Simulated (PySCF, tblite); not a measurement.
# F₃H₂NSe, a complex of two parts: NMR shifts, interaction energy, infrared bands, spin-spin couplings and electronic excitations, part 2 of 3

tblite 0.8.0 and PySCF 2.14.0. Atoms count from 0, parts from 1. The steps go on from the part before.

### 5 Counterpoise and decomposition: wB97M-D3(BJ)/def2-TZVPD

The job: settings as JSON, then the geometry in Å.

```
{"job": {"kind": "inter", "xc": "wB97M-D3(BJ)", "basis": "def2-TZVPD", "pairs": false}, "charge": 0, "multiplicity": 1, "parts": [{"atoms": "0-3", "charge": 0, "multiplicity": 1}, {"atoms": "4-6", "charge": 0, "multiplicity": 1}]}
F     -0.727643    -0.801925    -0.327986
N      0.187822    -0.235928     0.495494
F     -0.421512     0.928458     0.844791
F      1.137512     0.186458    -0.373265
Se    -3.115687     1.767329    -1.327878
H     -2.723297     2.730314    -0.289237
H     -4.183200     2.659964    -1.802444
```

Method: wB97M-D3(BJ)/def2-TZVPD interaction energy, counterpoise and uncorrected, gas phase.

Output:

```text
part 1, own basis, geometry of the cluster
coarse grid: 21024 points
cycle   1  E = -354.0620142345  dE =  6.371e-01  |g| = 1.167e+00  |ddm| = 1.588e+00
cycle   2  E = -353.8771164271  dE =  1.849e-01  |g| = 1.733e+00  |ddm| = 1.196e+00
cycle   3  E = -354.3074763841  dE = -4.304e-01  |g| = 7.464e-02  |ddm| = 6.297e-01
cycle   4  E = -354.3083932715  dE = -9.169e-04  |g| = 3.260e-02  |ddm| = 5.124e-02
cycle   5  E = -354.3085781365  dE = -1.849e-04  |g| = 6.265e-03  |ddm| = 1.852e-02
cycle   6  E = -354.3086040619  dE = -2.593e-05  |g| = 2.340e-03  |ddm| = 1.056e-02
cycle   7  E = -354.3086074243  dE = -3.362e-06  |g| = 1.544e-03  |ddm| = 4.878e-03
final grid: 45808 points
cycle   8  E = -354.3085656237  dE = -7.612e-08  |g| = 1.847e-03  |ddm| = 1.709e-03
cycle   9  E = -354.3085654161  dE =  2.077e-07  |g| = 2.292e-03  |ddm| = 1.554e-03
cycle  10  E = -354.3085661211  dE = -7.051e-07  |g| = 7.289e-05  |ddm| = 8.337e-04
cycle  11  E = -354.3085661277  dE = -6.618e-09  |g| = 1.922e-05  |ddm| = 2.705e-04
cycle  12  E = -354.3085661278  dE = -6.423e-11  |g| = 6.940e-06  |ddm| = 1.685e-05
converged SCF energy = -354.3085661278

part 2, own basis, geometry of the cluster
coarse grid: 12280 points
cycle   1  E = -2402.7404177053  dE = -1.005e+00  |g| = 2.760e-01  |ddm| = 1.194e+00
cycle   2  E = -2402.7534064999  dE = -1.299e-02  |g| = 1.498e-01  |ddm| = 2.560e-01
cycle   3  E = -2402.7561060390  dE = -2.700e-03  |g| = 1.250e-02  |ddm| = 8.327e-02
cycle   4  E = -2402.7561716096  dE = -6.557e-05  |g| = 6.643e-03  |ddm| = 1.880e-02
cycle   5  E = -2402.7561832771  dE = -1.167e-05  |g| = 1.572e-03  |ddm| = 6.585e-03
cycle   6  E = -2402.7561845819  dE = -1.305e-06  |g| = 1.775e-04  |ddm| = 2.667e-03
final grid: 23824 points
cycle   7  E = -2402.7561452150  dE = -2.609e-08  |g| = 1.005e-04  |ddm| = 4.598e-04
cycle   8  E = -2402.7561452180  dE = -3.025e-09  |g| = 7.241e-05  |ddm| = 1.227e-04
cycle   9  E = -2402.7561452186  dE = -5.894e-10  |g| = 1.258e-05  |ddm| = 4.280e-05
converged SCF energy = -2402.7561452186

part 1, own basis, relaxed alone
coarse grid: 21024 points
cycle   1  E = -354.0620851668  dE =  6.376e-01  |g| = 1.167e+00  |ddm| = 1.588e+00
cycle   2  E = -353.8774606510  dE =  1.846e-01  |g| = 1.732e+00  |ddm| = 1.196e+00
cycle   3  E = -354.3074674966  dE = -4.300e-01  |g| = 7.461e-02  |ddm| = 6.295e-01
cycle   4  E = -354.3083838387  dE = -9.163e-04  |g| = 3.254e-02  |ddm| = 5.120e-02
cycle   5  E = -354.3085683249  dE = -1.845e-04  |g| = 6.162e-03  |ddm| = 1.850e-02
cycle   6  E = -354.3085944631  dE = -2.614e-05  |g| = 1.813e-03  |ddm| = 1.065e-02
cycle   7  E = -354.3085978197  dE = -3.357e-06  |g| = 3.307e-04  |ddm| = 5.302e-03
final grid: 45808 points
cycle   8  E = -354.3085778365  dE = -1.123e-07  |g| = 1.819e-04  |ddm| = 9.844e-04
cycle   9  E = -354.3085778547  dE = -1.819e-08  |g| = 1.353e-04  |ddm| = 3.280e-04
cycle  10  E = -354.3085778591  dE = -4.437e-09  |g| = 6.034e-05  |ddm| = 1.019e-04
cycle  11  E = -354.3085778613  dE = -2.174e-09  |g| = 2.414e-05  |ddm| = 1.212e-04
cycle  12  E = -354.3085778615  dE = -2.043e-10  |g| = 3.047e-06  |ddm| = 4.033e-05
converged SCF energy = -354.3085778615

part 2, own basis, relaxed alone
coarse grid: 12280 points
cycle   1  E = -2402.7404161777  dE = -1.005e+00  |g| = 2.759e-01  |ddm| = 1.194e+00
cycle   2  E = -2402.7534026006  dE = -1.299e-02  |g| = 1.498e-01  |ddm| = 2.560e-01
cycle   3  E = -2402.7561040431  dE = -2.701e-03  |g| = 1.249e-02  |ddm| = 8.330e-02
cycle   4  E = -2402.7561696383  dE = -6.560e-05  |g| = 6.638e-03  |ddm| = 1.882e-02
cycle   5  E = -2402.7561812953  dE = -1.166e-05  |g| = 1.574e-03  |ddm| = 6.590e-03
cycle   6  E = -2402.7561826019  dE = -1.307e-06  |g| = 1.776e-04  |ddm| = 2.673e-03
final grid: 23824 points
cycle   7  E = -2402.7561428392  dE = -2.487e-08  |g| = 8.107e-05  |ddm| = 4.625e-04
cycle   8  E = -2402.7561428418  dE = -2.646e-09  |g| = 5.204e-05  |ddm| = 1.023e-04
cycle   9  E = -2402.7561428422  dE = -3.965e-10  |g| = 1.228e-05  |ddm| = 3.524e-05
converged SCF energy = -2402.7561428422

cluster
final grid: 69624 points
cycle   1  E = -2757.0646248925  dE = -2.657e-04  |g| = 5.538e-03  |ddm| = 2.080e-01
cycle   2  E = -2757.0646341400  dE = -9.247e-06  |g| = 4.342e-03  |ddm| = 2.765e-02
cycle   3  E = -2757.0646367339  dE = -2.594e-06  |g| = 1.313e-03  |ddm| = 3.329e-03
cycle   4  E = -2757.0646371064  dE = -3.726e-07  |g| = 3.474e-04  |ddm| = 2.644e-03
cycle   5  E = -2757.0646371310  dE = -2.460e-08  |g| = 7.482e-05  |ddm| = 5.555e-04
cycle   6  E = -2757.0646371324  dE = -1.389e-09  |g| = 2.384e-05  |ddm| = 9.976e-05
cycle   7  E = -2757.0646371326  dE = -2.096e-10  |g| = 1.169e-05  |ddm| = 5.296e-05
converged SCF energy = -2757.0646371326

part 1 in the basis of the cluster
final grid: 69624 points
cycle   1  E = -354.3086015896  dE = -3.703e-05  |g| = 9.947e-04  |ddm| = 1.100e-01
cycle   2  E = -354.3086021621  dE = -5.724e-07  |g| = 1.502e-04  |ddm| = 1.311e-02
cycle   3  E = -354.3086021768  dE = -1.472e-08  |g| = 6.731e-05  |ddm| = 2.005e-03
cycle   4  E = -354.3086021774  dE = -6.505e-10  |g| = 1.686e-05  |ddm| = 5.171e-05
converged SCF energy = -354.3086021774

part 2 in the basis of the cluster
final grid: 69624 points
cycle   1  E = -2402.7561817192  dE = -4.650e-05  |g| = 8.581e-04  |ddm| = 1.600e-01
cycle   2  E = -2402.7561821235  dE = -4.043e-07  |g| = 1.612e-04  |ddm| = 2.038e-02
cycle   3  E = -2402.7561821354  dE = -1.190e-08  |g| = 9.654e-05  |ddm| = 3.294e-03
cycle   4  E = -2402.7561821362  dE = -7.867e-10  |g| = 8.911e-06  |ddm| = 2.821e-04
converged SCF energy = -2402.7561821362

Interaction energy (kcal/mol)
  counterpoise       -0.500
  uncorrected        -0.553
  dispersion part    -0.592
  deformation         0.006
  binding            -0.494

Decomposition of the uncorrected value (kcal/mol)
  electrostatic      -0.452
  Pauli               0.666
  orbital            -0.174
  dispersion         -0.592

Charge of each part in the cluster: 0.001 -0.001
```

It took 28 s on 1 thread of Intel Xeon 6975P-C, shared host; peak memory 0.7 GiB.

Contacts at this geometry (a selection, picked against the atoms' radii; other short pairs can be missing):

```
   atoms  distance (Å)  kind (by distance and angle)  angle (°)
F2···Se4          3.56  beyond van der Waals contact          –
```

The decomposition goes in steps from the parts' own densities: electrostatics between them unchanged, then the rise on making their orbitals orthogonal (called Pauli here; it holds the exchange-correlation between the parts too, so it can be small or negative at long range), then orbital relaxation, then the dispersion term. Charges of the parts share the cluster's density out in proportion to the parts' own densities.

The SCF energies in the log hold no dispersion term; the tabulated energies do.

The parts:

```
part  SMILES  deformation (kcal/mol)  HOMO alone (eV)  charge in the cluster (e)
   1  FN(F)F                    0.01           -12.82                      0.001
   2  [SeH2]                    0.00            -9.43                     -0.001
```

### 6 Counterpoise and decomposition: PBE0-D3(BJ)/def2-TZVPD

The job: settings as JSON, then the geometry in Å.

```
{"job": {"kind": "inter", "xc": "PBE0", "basis": "def2-TZVPD", "disp": "d3bj"}, "charge": 0, "multiplicity": 1, "parts": [{"atoms": "0-3", "charge": 0, "multiplicity": 1}, {"atoms": "4-6", "charge": 0, "multiplicity": 1}]}
F     -0.727643    -0.801925    -0.327986
N      0.187822    -0.235928     0.495494
F     -0.421512     0.928458     0.844791
F      1.137512     0.186458    -0.373265
Se    -3.115687     1.767329    -1.327878
H     -2.723297     2.730314    -0.289237
H     -4.183200     2.659964    -1.802444
```

With the program's defaults for keys left out, this is: PBE0-D3(BJ)/def2-TZVPD interaction energy, counterpoise and uncorrected, gas phase.

Output:

```text
part 1, own basis, geometry of the cluster
coarse grid: 4320 points
cycle   1  E = -353.6964406287  dE =  6.793e-01  |g| = 1.091e+00  |ddm| = 1.579e+00
cycle   2  E = -353.1583781552  dE =  5.381e-01  |g| = 2.227e+00  |ddm| = 1.341e+00
cycle   3  E = -353.9000934584  dE = -7.417e-01  |g| = 6.459e-02  |ddm| = 8.396e-01
cycle   4  E = -353.9006711289  dE = -5.777e-04  |g| = 3.515e-02  |ddm| = 5.215e-02
cycle   5  E = -353.9008308595  dE = -1.597e-04  |g| = 6.070e-03  |ddm| = 1.482e-02
cycle   6  E = -353.9008353438  dE = -4.484e-06  |g| = 3.516e-03  |ddm| = 4.170e-03
cycle   7  E = -353.9008371656  dE = -1.822e-06  |g| = 8.516e-04  |ddm| = 1.835e-03
final grid: 45808 points
cycle   8  E = -353.9077372965  dE = -2.476e-05  |g| = 2.695e-03  |ddm| = 1.823e-02
cycle   9  E = -353.9077367618  dE =  5.347e-07  |g| = 3.166e-03  |ddm| = 3.089e-03
cycle  10  E = -353.9077383658  dE = -1.604e-06  |g| = 8.764e-04  |ddm| = 1.798e-03
cycle  11  E = -353.9077384715  dE = -1.056e-07  |g| = 1.239e-04  |ddm| = 3.663e-04
cycle  12  E = -353.9077384737  dE = -2.284e-09  |g| = 2.734e-05  |ddm| = 7.386e-05
cycle  13  E = -353.9077384738  dE = -6.531e-11  |g| = 2.210e-05  |ddm| = 2.459e-05
converged SCF energy = -353.9077384738

part 2, own basis, geometry of the cluster
coarse grid: 12280 points
cycle   1  E = -2402.4535889256  dE = -9.500e-01  |g| = 2.680e-01  |ddm| = 1.232e+00
cycle   2  E = -2402.4586997139  dE = -5.111e-03  |g| = 1.660e-01  |ddm| = 2.700e-01
cycle   3  E = -2402.4627818298  dE = -4.082e-03  |g| = 1.813e-02  |ddm| = 1.145e-01
cycle   4  E = -2402.4628678278  dE = -8.600e-05  |g| = 5.076e-03  |ddm| = 1.613e-02
cycle   5  E = -2402.4628745016  dE = -6.674e-06  |g| = 1.299e-03  |ddm| = 5.239e-03
final grid: 23824 points
cycle   6  E = -2402.4628885877  dE = -7.886e-08  |g| = 1.411e-03  |ddm| = 2.114e-03
cycle   7  E = -2402.4628885900  dE = -2.285e-09  |g| = 1.503e-03  |ddm| = 1.878e-03
cycle   8  E = -2402.4628888389  dE = -2.490e-07  |g| = 5.157e-05  |ddm| = 8.930e-04
cycle   9  E = -2402.4628888397  dE = -7.726e-10  |g| = 7.975e-06  |ddm| = 4.818e-05
converged SCF energy = -2402.4628888397

part 1, own basis, relaxed alone
coarse grid: 4320 points
cycle   1  E = -353.6965491524  dE =  6.797e-01  |g| = 1.091e+00  |ddm| = 1.578e+00
cycle   2  E = -353.1589923666  dE =  5.376e-01  |g| = 2.227e+00  |ddm| = 1.341e+00
cycle   3  E = -353.9001777124  dE = -7.412e-01  |g| = 6.441e-02  |ddm| = 8.388e-01
cycle   4  E = -353.9007574523  dE = -5.797e-04  |g| = 3.459e-02  |ddm| = 5.203e-02
cycle   5  E = -353.9009138943  dE = -1.564e-04  |g| = 4.412e-03  |ddm| = 1.430e-02
cycle   6  E = -353.9009175742  dE = -3.680e-06  |g| = 7.910e-04  |ddm| = 3.192e-03
final grid: 45808 points
cycle   7  E = -353.9077502935  dE = -2.526e-05  |g| = 2.352e-03  |ddm| = 2.053e-02
cycle   8  E = -353.9077501068  dE =  1.867e-07  |g| = 2.497e-03  |ddm| = 2.715e-03
cycle   9  E = -353.9077511317  dE = -1.025e-06  |g| = 8.431e-04  |ddm| = 1.566e-03
cycle  10  E = -353.9077512317  dE = -1.000e-07  |g| = 1.396e-04  |ddm| = 3.548e-04
cycle  11  E = -353.9077512347  dE = -2.928e-09  |g| = 1.582e-05  |ddm| = 7.992e-05
cycle  12  E = -353.9077512347  dE = -5.593e-11  |g| = 8.323e-06  |ddm| = 1.905e-05
converged SCF energy = -353.9077512347

part 2, own basis, relaxed alone
coarse grid: 12280 points
cycle   1  E = -2402.4535742801  dE = -9.500e-01  |g| = 2.680e-01  |ddm| = 1.232e+00
cycle   2  E = -2402.4586815086  dE = -5.107e-03  |g| = 1.660e-01  |ddm| = 2.700e-01
cycle   3  E = -2402.4627641898  dE = -4.083e-03  |g| = 1.815e-02  |ddm| = 1.146e-01
cycle   4  E = -2402.4628504204  dE = -8.623e-05  |g| = 5.079e-03  |ddm| = 1.615e-02
cycle   5  E = -2402.4628571028  dE = -6.682e-06  |g| = 1.300e-03  |ddm| = 5.243e-03
final grid: 23824 points
cycle   6  E = -2402.4628871092  dE = -7.376e-08  |g| = 1.418e-03  |ddm| = 2.023e-03
cycle   7  E = -2402.4628871105  dE = -1.262e-09  |g| = 1.511e-03  |ddm| = 1.890e-03
cycle   8  E = -2402.4628873626  dE = -2.521e-07  |g| = 5.125e-05  |ddm| = 8.979e-04
cycle   9  E = -2402.4628873633  dE = -7.594e-10  |g| = 7.888e-06  |ddm| = 4.779e-05
converged SCF energy = -2402.4628873633

cluster
final grid: 69624 points
cycle   1  E = -2756.3708255331  dE = -3.149e-04  |g| = 6.465e-03  |ddm| = 2.392e-01
cycle   2  E = -2756.3708185320  dE =  7.001e-06  |g| = 1.005e-02  |ddm| = 1.229e-02
cycle   3  E = -2756.3708336486  dE = -1.512e-05  |g| = 1.082e-03  |ddm| = 4.541e-03
cycle   4  E = -2756.3708337996  dE = -1.510e-07  |g| = 2.887e-04  |ddm| = 6.803e-04
cycle   5  E = -2756.3708338113  dE = -1.174e-08  |g| = 7.169e-05  |ddm| = 2.385e-04
cycle   6  E = -2756.3708338120  dE = -6.448e-10  |g| = 1.914e-05  |ddm| = 5.606e-05
converged SCF energy = -2756.3708338120

part 1 in the basis of the cluster
final grid: 69624 points
cycle   1  E = -353.9077706741  dE = -3.551e-05  |g| = 2.862e-04  |ddm| = 1.091e-01
cycle   2  E = -353.9077707180  dE = -4.384e-08  |g| = 3.602e-05  |ddm| = 4.056e-03
cycle   3  E = -353.9077707178  dE =  1.999e-10  |g| = 5.697e-05  |ddm| = 1.882e-04
cycle   4  E = -353.9077707183  dE = -4.783e-10  |g| = 3.768e-06  |ddm| = 2.506e-05
converged SCF energy = -353.9077707183

part 2 in the basis of the cluster
final grid: 69624 points
cycle   1  E = -2402.4629356535  dE = -5.567e-05  |g| = 3.593e-04  |ddm| = 2.049e-01
cycle   2  E = -2402.4629357088  dE = -5.529e-08  |g| = 1.398e-04  |ddm| = 7.173e-03
cycle   3  E = -2402.4629357100  dE = -1.136e-09  |g| = 6.748e-05  |ddm| = 2.875e-04
cycle   4  E = -2402.4629357104  dE = -4.402e-10  |g| = 8.216e-06  |ddm| = 8.726e-05
converged SCF energy = -2402.4629357104

Interaction energy (kcal/mol)
  counterpoise       -0.675
  uncorrected        -0.732
  dispersion part    -0.595
  deformation         0.007
  binding            -0.668

Decomposition of the uncorrected value (kcal/mol)
  electrostatic      -0.395
  Pauli               0.461
  orbital            -0.203
  dispersion         -0.595

Charge of each part in the cluster: 0.001 -0.001
```

Run time: 15 s. Hardware: 1 thread of Intel Xeon 6975P-C, shared host; peak memory 0.67 GiB.

Counterpoise interaction energy: -0.67 kcal/mol.

### 7 Harmonic vibrations: PBE0-D3(BJ)/def2-SVPD

The job: settings as JSON, then the geometry in Å.

```
{"job": {"kind": "irdft", "xc": "PBE0", "basis": "def2-SVPD", "disp": "d3bj", "grid": 2}, "charge": 0, "multiplicity": 1, "parts": [{"atoms": "0-3", "charge": 0, "multiplicity": 1}, {"atoms": "4-6", "charge": 0, "multiplicity": 1}]}
F     -0.727643    -0.801925    -0.327986
N      0.187822    -0.235928     0.495494
F     -0.421512     0.928458     0.844791
F      1.137512     0.186458    -0.373265
Se    -3.115687     1.767329    -1.327878
H     -2.723297     2.730314    -0.289237
H     -4.183200     2.659964    -1.802444
```

With the program's defaults for keys left out, this is: PBE0-D3(BJ)/def2-SVPD harmonic vibrations by differences of gradients, gas phase.

Output:

```text
coarse grid: 33296 points
cycle   1  E = -2755.4654143313  dE = -3.083e-01  |g| = 1.026e+00  |ddm| = 2.623e+00
cycle   2  E = -2755.0120421717  dE =  4.534e-01  |g| = 1.984e+00  |ddm| = 1.786e+00
cycle   3  E = -2755.6646932441  dE = -6.527e-01  |g| = 8.360e-02  |ddm| = 1.134e+00
cycle   4  E = -2755.6657911000  dE = -1.098e-03  |g| = 4.080e-02  |ddm| = 1.104e-01
cycle   5  E = -2755.6661105267  dE = -3.194e-04  |g| = 8.396e-03  |ddm| = 4.090e-02
cycle   6  E = -2755.6661197662  dE = -9.239e-06  |g| = 1.752e-03  |ddm| = 8.305e-03
final grid: 69624 points
cycle   7  E = -2755.6660801198  dE =  2.869e-07  |g| = 2.381e-03  |ddm| = 3.729e-03
cycle   8  E = -2755.6660787392  dE =  1.381e-06  |g| = 3.765e-03  |ddm| = 4.295e-03
cycle   9  E = -2755.6660810177  dE = -2.279e-06  |g| = 3.298e-04  |ddm| = 2.464e-03
cycle  10  E = -2755.6660810340  dE = -1.629e-08  |g| = 1.887e-05  |ddm| = 3.267e-04
cycle  11  E = -2755.6660810341  dE = -1.000e-10  |g| = 9.827e-06  |ddm| = 3.084e-05
converged SCF energy = -2755.6660810341

mode    cm-1     km/mol
  1     -28.1      0.74
  2      19.1      0.54
  3      34.8      0.28
  4      42.5      6.10
  5      72.4      6.51
  6     125.9      4.51
  7     521.7      0.45
  8     523.4      0.73
  9     691.1      3.01
 10     949.3    205.66
 11     958.6    227.59
 12    1060.8      3.87
 13    1085.1     35.54
 14    2462.8      7.21
 15    2480.7      7.81
```

Wall time 4.3 min (1 thread of Intel Xeon 6975P-C, shared host); peak memory 0.7 GiB.

The strongest bands and the atoms that carry them:

```
cm⁻¹  km/mol                      atoms
  72     6.5           H5 49 %, H6 47 %
 949   205.7           N1 69 %, F2 20 %
 959   227.6  N1 69 %, F3 16 %, F0 13 %
1085    35.5  N1 67 %, F3 12 %, F0 11 %
2463     7.2           H6 55 %, H5 44 %
2481     7.8           H5 55 %, H6 44 %
```

Strongest bands of the parts alone (cm⁻¹, km/mol): part 1: 956 (233), 957 (234), 1086 (33); part 2: 1060 (3), 2463 (6), 2480 (6).

On forming the cluster at 298.15 K and 1 atm (harmonic, kcal/mol): zero-point energy +0.41, all enthalpy terms beyond the electronic energy +0.61, −TΔS +7.26. 1 imaginary mode is left out of these sums, so they are rough.

[end of part 2 of 3]
